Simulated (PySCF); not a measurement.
# B₂H₇PSi: core binding energies at several levels of theory, part 3 of 3

PySCF 2.14.0. Atoms count from 0. Earlier steps stand in the parts before.

## (10) Core-electron binding energies: SCAN, non-relativistic

Job settings and geometry (Å):

```
{"job": {"kind": "xps", "x2c": false}, "charge": 0, "multiplicity": 1}
B      0.008778     2.017330     0.201551
P      0.412193     0.227637     0.055820
B      2.155310    -0.361905     0.073069
Si    -1.259281    -1.260546     0.067393
H     -1.141428     2.376335     0.246162
H      0.928714     2.794845     0.237167
H      3.021081     0.475870     0.109878
H      2.397662    -1.541746     0.035468
H     -2.453550    -0.606701    -0.540832
H     -1.582007    -1.695769     1.458345
H     -0.843115    -2.444449    -0.737714
```

Method: delta-SCF UKS SCAN, pcX-2 on the ionised atom, pcseg-1 elsewhere, non-relativistic.

Standard output:

```text
ground state, core basis on atom 0 (B), 130 functions
  cycle   1  E = -684.65735258  |g| = 2.20e-01
  cycle   2  E = -684.65400290  |g| = 2.40e-01
  cycle   3  E = -684.67673999  |g| = 4.45e-02
  cycle   4  E = -684.67723016  |g| = 2.78e-02
  cycle   5  E = -684.67754023  |g| = 6.45e-03
  cycle   6  E = -684.67755836  |g| = 2.29e-03
  cycle   7  E = -684.67755920  |g| = 7.05e-04
  cycle   8  E = -684.67756046  |g| = 1.17e-04
  E(ground) = -684.73317116 Eh
hole in B 1s of atom 0
  cycle   1  E = -677.05204409  |g| = 1.16e+00
  cycle   2  E = -675.40315960  |g| = 1.89e+00
  cycle   3  E = -677.33232245  |g| = 4.29e-01
  cycle   4  E = -677.30826935  |g| = 4.93e-01
  cycle   5  E = -677.48894647  |g| = 1.06e-01
  cycle   6  E = -677.49889131  |g| = 4.73e-02
  cycle   7  E = -677.50210183  |g| = 3.38e-02
  cycle   8  E = -677.50387395  |g| = 2.79e-02
  cycle   9  E = -677.50518473  |g| = 1.62e-02
  cycle  10  E = -677.50544200  |g| = 5.17e-03
  cycle  11  E = -677.50546222  |g| = 2.03e-03
  cycle  12  E = -677.50546613  |g| = 4.68e-04
  E(ion) = -677.56061490 Eh   <S^2> = 1.1934   hole on atom = 1.000   binding energy = 195.175 eV
ground state, core basis on atom 1 (P), 141 functions
  cycle   1  E = -684.71573823  |g| = 5.36e-02
  cycle   2  E = -684.71523299  |g| = 5.99e-02
  cycle   3  E = -684.71607374  |g| = 1.43e-02
  cycle   4  E = -684.71614382  |g| = 5.83e-03
  cycle   5  E = -684.71615541  |g| = 1.76e-03
  cycle   6  E = -684.71615595  |g| = 3.98e-04
  E(ground) = -684.74188757 Eh
hole in P 1s of atom 1
  cycle   1  E = -604.78665386  |g| = 4.69e+00
  cycle   2  E = -604.86845841  |g| = 2.20e+00
  cycle   3  E = -605.25385646  |g| = 1.01e+00
  cycle   4  E = -605.88081371  |g| = 3.31e-01
  cycle   5  E = -605.94560418  |g| = 7.44e-02
  cycle   6  E = -605.94797846  |g| = 3.59e-02
  cycle   7  E = -605.94871332  |g| = 5.44e-03
  cycle   8  E = -605.94872856  |g| = 1.15e-03
  cycle   9  E = -605.94872942  |g| = 2.99e-04
  E(ion) = -605.97238492 Eh   <S^2> = 0.7518   hole on atom = 1.000   binding energy = 2143.427 eV
hole in P 2p of atom 1
  cycle   1  E = -679.29312273  |g| = 1.39e+00
  cycle   2  E = -679.04299329  |g| = 1.30e+00
  cycle   3  E = -679.64036672  |g| = 2.92e-01
  cycle   4  E = -679.69369064  |g| = 1.01e-01
  cycle   5  E = -679.69928922  |g| = 3.38e-02
  cycle   6  E = -679.69992254  |g| = 1.21e-02
  cycle   7  E = -679.70001486  |g| = 1.54e-03
  cycle   8  E = -679.70001645  |g| = 9.01e-04
  cycle   9  E = -679.70001771  |g| = 4.20e-04
  E(ion) = -679.73503753 Eh   <S^2> = 0.7540   hole on atom = 1.002   binding energy = 136.243 eV
  2p3/2 = 135.924 eV   2p1/2 = 136.799 eV
ground state, core basis on atom 3 (Si), 141 functions
  cycle   1  E = -684.72015257  |g| = 4.07e-02
  cycle   2  E = -684.71962357  |g| = 5.07e-02
  cycle   3  E = -684.72054829  |g| = 6.92e-03
  cycle   4  E = -684.72056494  |g| = 2.05e-03
  cycle   5  E = -684.72056722  |g| = 4.59e-04
  E(ground) = -684.73431906 Eh
hole in Si 1s of atom 3
  cycle   1  E = -615.94121169  |g| = 4.32e+00
  cycle   2  E = -615.71577407  |g| = 2.23e+00
  cycle   3  E = -616.35083494  |g| = 8.98e-01
  cycle   4  E = -616.90611436  |g| = 3.54e-01
  cycle   5  E = -616.99582651  |g| = 1.00e-01
  cycle   6  E = -617.00120771  |g| = 4.16e-02
  cycle   7  E = -617.00226639  |g| = 1.38e-02
  cycle   8  E = -617.00240842  |g| = 2.39e-03
  cycle   9  E = -617.00241375  |g| = 5.70e-04
  cycle  10  E = -617.00241394  |g| = 3.16e-04
  E(ion) = -617.02311172 Eh   <S^2> = 0.7527   hole on atom = 1.000   binding energy = 1842.516 eV
hole in Si 2p of atom 3
  cycle   1  E = -680.43119451  |g| = 1.22e+00
  cycle   2  E = -680.06680952  |g| = 1.22e+00
  cycle   3  E = -680.66300922  |g| = 3.43e-01
  cycle   4  E = -680.75399442  |g| = 1.11e-01
  cycle   5  E = -680.76247800  |g| = 3.39e-02
  cycle   6  E = -680.76314896  |g| = 1.12e-02
  cycle   7  E = -680.76323290  |g| = 3.43e-03
  cycle   8  E = -680.76324197  |g| = 4.34e-04
  E(ion) = -680.78855778 Eh   <S^2> = 0.7528   hole on atom = 1.002   binding energy = 107.370 eV
  2p3/2 = 107.143 eV   2p1/2 = 107.759 eV
```

Wall time 36 s (1 thread of Arm Neoverse N1, shared host); peak memory 0.53 GiB.

The holes in one table. −ε is the ground-state orbital energy:

| hole | stands for | environment | ΔSCF (eV; 2p as the shell's mean) | −ε (eV) | ⟨S²⟩ |
| --- | --- | --- | --- | --- | --- |
| B1s on B0 | B0, B2 | boron bonded to P, 2 H | 195.18 (doubtful) | 180.6 | 1.193 |
| P1s on P1 | P1 | phosphorus bonded to 2 B, Si | 2143.43 | 2087.0 | 0.752 |
| P2p on P1 | P1 | phosphorus bonded to 2 B, Si | 136.22 | 125.7 | 0.754 |
| Si1s on Si3 | Si3 | silicon bonded to P, 3 H | 1842.52 | 1789.8 | 0.753 |
| Si2p on Si3 | Si3 | silicon bonded to P, 3 H | 107.35 | 96.8 | 0.753 |

Each hole run stands for the others of its class of like atoms.

Doubtful: the ion did not converge, its hole moved, or its ⟨S²⟩ is well above 0.75.

With the spin-orbit splitting: P1 2p3/2 135.92, 2p1/2 136.80 eV; Si3 2p3/2 107.14, 2p1/2 107.76 eV. The table gives each 2p level as the mean over the whole 2p shell (two parts 2p3/2, one part 2p1/2), which differs a little from the single hole in the log.

## (11) Results

The summary covers parts 1 to 3.

```
                                           quantity                 value
               rotational constants (main isotopes)  6.19, 3.00, 2.07 GHz
                   P1s binding energies, SCAN/pcX-2         P1 2149.27 eV
                   P2p binding energies, SCAN/pcX-2          P1 136.21 eV
                  Si1s binding energies, SCAN/pcX-2        Si3 1846.86 eV
                  Si2p binding energies, SCAN/pcX-2         Si3 107.30 eV
                  P1s binding energies, B3LYP/pcX-2         P1 2147.44 eV
                  P2p binding energies, B3LYP/pcX-2          P1 135.96 eV
                 Si1s binding energies, B3LYP/pcX-2        Si3 1845.51 eV
                 Si2p binding energies, B3LYP/pcX-2         Si3 107.27 eV
                   P1s binding energies, PBE0/pcX-2         P1 2146.81 eV
                   P2p binding energies, PBE0/pcX-2          P1 135.79 eV
                  Si1s binding energies, PBE0/pcX-2        Si3 1844.68 eV
                  Si2p binding energies, PBE0/pcX-2         Si3 106.95 eV
                    P1s binding energies, PBE/pcX-2         P1 2145.69 eV
                    P2p binding energies, PBE/pcX-2          P1 135.55 eV
                   Si1s binding energies, PBE/pcX-2        Si3 1843.55 eV
                   Si2p binding energies, PBE/pcX-2         Si3 106.64 eV
                     B1s binding energies, HF/pcX-2          B0 195.77 eV
                     P1s binding energies, HF/pcX-2         P1 2149.70 eV
                     P2p binding energies, HF/pcX-2          P1 135.22 eV
                    Si1s binding energies, HF/pcX-2        Si3 1847.73 eV
                    Si2p binding energies, HF/pcX-2         Si3 106.72 eV
                   P1s binding energies, SCAN/pcX-1         P1 2149.32 eV
                   P2p binding energies, SCAN/pcX-1          P1 136.31 eV
                  Si1s binding energies, SCAN/pcX-1        Si3 1846.90 eV
                  Si2p binding energies, SCAN/pcX-1         Si3 107.43 eV
               P1s binding energies, SCAN/def2-TZVP         P1 2153.30 eV
               P2p binding energies, SCAN/def2-TZVP          P1 136.49 eV
              Si1s binding energies, SCAN/def2-TZVP        Si3 1850.72 eV
              Si2p binding energies, SCAN/def2-TZVP         Si3 107.57 eV
 P1s binding energies, SCAN/pcX-2, non-relativistic         P1 2143.43 eV
 P2p binding energies, SCAN/pcX-2, non-relativistic          P1 136.22 eV
Si1s binding energies, SCAN/pcX-2, non-relativistic        Si3 1842.52 eV
Si2p binding energies, SCAN/pcX-2, non-relativistic         Si3 107.35 eV
```

In words: The optimisation took 3 steps and gained 0.155 eV; among the close pairs (by a distance rule), B0–P1 changed most, from 1.783 to 1.840 Å.
